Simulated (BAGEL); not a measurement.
# HF/6-311+G(d,p) (density fitting with qzvpp-jkfit) run of BNH2F2 (SMILES NB(F)F)

What is the vertical singlet–triplet gap of BNH2F2 at HF/6-311+G** (density fitting with qzvpp-jkfit)? 

Program for the calculation: BAGEL 1.2.2.

## 1. Starting point

BNH2F2: 6 atoms, total charge 0, spin state singlet. SMILES: `NB(F)F`. The coordinates come from a PBE0-D4/def2-TZVP relaxation.

Bond lengths: N1–B2 1.392 Å, B2–F3 1.330 Å, B2–F4 1.330 Å, N1–H5 1.003 Å, N1–H6 1.003 Å. Angles: N1–B2–F3 121.2°, N1–B2–F4 121.2°, F3–B2–F4 117.6°, B2–N1–H5 122.4°, B2–N1–H6 122.4°, H5–N1–H6 115.2°.

## 2. A single-point energy at HF/6-311+G(d,p) (density fitting with qzvpp-jkfit)

The input, input.json:

```json
{ "bagel" : [

{
  "title" : "molecule",
  "basis" : "6-311+gss.json",
  "df_basis" : "qzvpp-jkfit",
  "angstrom" : true,
  "geometry" : [
    { "atom" : "N", "xyz" : [   -0.210700,    0.687600,   -0.156800 ] },
    { "atom" : "B", "xyz" : [    0.195300,   -0.614700,    0.121200 ] },
    { "atom" : "F", "xyz" : [   -0.667400,   -1.526100,    0.560300 ] },
    { "atom" : "F", "xyz" : [    1.459700,   -0.991800,   -0.042700 ] },
    { "atom" : "H", "xyz" : [    0.425000,    1.389500,   -0.488700 ] },
    { "atom" : "H", "xyz" : [   -1.159800,    0.991400,   -0.039400 ] }
  ]
},
{ "title" : "hf" },
{ "title" : "print", "file" : "orbitals.molden", "orbitals" : true }

]}
```

The basis set 6-311+G** is read from a file made from the Basis Set Exchange's data (not shown).

Started as:

```bash
$ BAGEL_NUM_THREADS=1 BAGEL input.json > input.out
```

The log of the run:

```text
* using 1 threads per process

  ===============================================================
  ===============================================================

  *** Geometry ***

  { "atom" : "N", "xyz" : [     -0.398165,      1.299376,     -0.296309 ] },
  { "atom" : "B", "xyz" : [      0.369064,     -1.161615,      0.229035 ] },
  { "atom" : "F", "xyz" : [     -1.261203,     -2.883911,      1.058814 ] },
  { "atom" : "F", "xyz" : [      2.758433,     -1.874230,     -0.080691 ] },
  { "atom" : "H", "xyz" : [      0.803134,      2.625774,     -0.923509 ] },
  { "atom" : "H", "xyz" : [     -2.191704,      1.873474,     -0.074455 ] },

  Number of auxiliary basis functions:      342

  Since a DF basis is specified, we compute 2- and 3-index integrals:
    o Being stored without compression. Storage requirement is 0.027 GB

  Number of basis functions:      100
  Number of electrons      :       32

    * METHOD: MOLECULE                             0.11

  *** RHF ***

  === Nuclear Repulsion ===
   112.8074308296

      * DIIS with orbital gradients will be used.

  === RHF iteration (6-311+gss.json) ===
      0       -279.05372966          0.03738828           0.03
      1       -279.32095320          0.02288091           0.03
      2       -279.43833442          0.00167586           0.03
      3       -279.43937586          0.00070733           0.03
      4       -279.43950602          0.00010038           0.03
      5       -279.43951092          0.00001997           0.03
      6       -279.43951125          0.00000542           0.03
      7       -279.43951127          0.00000151           0.03
      8       -279.43951127          0.00000038           0.03
      9       -279.43951127          0.00000011           0.03
     10       -279.43951127          0.00000003           0.03
     11       -279.43951127          0.00000001           0.03
     12       -279.43951127          0.00000000           0.03
    * SCF iteration converged.

    * Permanent dipole moment:
           (    0.328629,    -1.054258,     0.225026) a.u.

    * METHOD: HF                                   0.49

    * METHOD: PRINT                                0.02

  ===============================================================
```

Run time: 0.74 s. Hardware: 1 thread of Arm Neoverse V2, shared host; peak memory 0.096 GiB.

## 3. The triplet

The input, input.json:

```json
{ "bagel": [

{
  "title": "molecule",
  "basis": "6-311+gss.json",
  "df_basis": "qzvpp-jkfit",
  "angstrom": "true",
  "geometry": [
    { "atom": "N", "xyz": [   -0.210700,    0.687600,   -0.156800 ] },
    { "atom": "B", "xyz": [    0.195300,   -0.614700,    0.121200 ] },
    { "atom": "F", "xyz": [   -0.667400,   -1.526100,    0.560300 ] },
    { "atom": "F", "xyz": [    1.459700,   -0.991800,   -0.042700 ] },
    { "atom": "H", "xyz": [    0.425000,    1.389500,   -0.488700 ] },
    { "atom": "H", "xyz": [   -1.159800,    0.991400,   -0.039400 ] }
  ]
},
{ "title": "uhf", "nopen": 2 },
{ "title": "print", "file": "orbitals.molden", "orbitals": "true" }

]}
```

The basis set 6-311+G** is read from a file made from the Basis Set Exchange's data (not shown).

Started as:

```bash
$ BAGEL_NUM_THREADS=1 BAGEL input.json > input.out
```

The log of the run:

```text
* using 1 threads per process

  ===============================================================
  ===============================================================

  *** Geometry ***

  { "atom" : "N", "xyz" : [     -0.398165,      1.299376,     -0.296309 ] },
  { "atom" : "B", "xyz" : [      0.369064,     -1.161615,      0.229035 ] },
  { "atom" : "F", "xyz" : [     -1.261203,     -2.883911,      1.058814 ] },
  { "atom" : "F", "xyz" : [      2.758433,     -1.874230,     -0.080691 ] },
  { "atom" : "H", "xyz" : [      0.803134,      2.625774,     -0.923509 ] },
  { "atom" : "H", "xyz" : [     -2.191704,      1.873474,     -0.074455 ] },

  Number of auxiliary basis functions:      342

  Since a DF basis is specified, we compute 2- and 3-index integrals:
    o Being stored without compression. Storage requirement is 0.027 GB

  Number of basis functions:      100
  Number of electrons      :       32

    * METHOD: MOLECULE                             0.11

  *** Open-shell HF ***

  === Nuclear Repulsion ===
   112.8074308296

      * DIIS with orbital gradients will be used.

  === UHF iteration (6-311+gss.json) ===
      0       -278.86529068          0.06365473           0.06
      1       -279.08956446          0.04390956           0.06
      2       -279.16326427          0.02724893           0.06
      3       -279.20831688          0.00141637           0.06
      4       -279.20956439          0.00065824           0.06
      5       -279.20983613          0.00017029           0.06
      6       -279.20991036          0.00005773           0.06
      7       -279.20992105          0.00001811           0.06
      8       -279.20992226          0.00001016           0.07
      9       -279.20992257          0.00000370           0.07
     10       -279.20992259          0.00000160           0.06
     11       -279.20992259          0.00000064           0.06
     12       -279.20992259          0.00000033           0.06
     13       -279.20992259          0.00000014           0.06
     14       -279.20992259          0.00000005           0.07
     15       -279.20992259          0.00000002           0.06
     16       -279.20992259          0.00000001           0.06
     17       -279.20992259          0.00000000           0.06
    * SCF iteration converged.

    * S^2 (UHF) is 2.0076

    * Permanent dipole moment:
           (   -0.110916,     0.356349,    -0.076045) a.u.

    * METHOD: UHF                                  1.24

    * METHOD: PRINT                                0.02

  ===============================================================
```

Wall time 1.5 s (1 thread of Arm Neoverse V2, shared host); peak memory 0.097 GiB.

## 4. Results

At HF/6-311+G** (density fitting with qzvpp-jkfit):

| quantity | value |
| --- | --- |
| singlet: total energy | -279.43951 Eh |
| singlet: dipole moment | 2.86 D |
| singlet: HOMO energy | -12.42 eV |
| singlet: LUMO energy | 1.23 eV |
| singlet: HOMO–LUMO gap | 13.65 eV |
| triplet: total energy | -279.20992 Eh |
| triplet: dipole moment | 0.97 D |
| triplet: ⟨S²⟩ | 2.008 |
| vertical energy of the triplet above the singlet | 6.247 eV |

What this shows: At this shape the triplet lies 6.25 eV (603 kJ/mol) above the singlet.
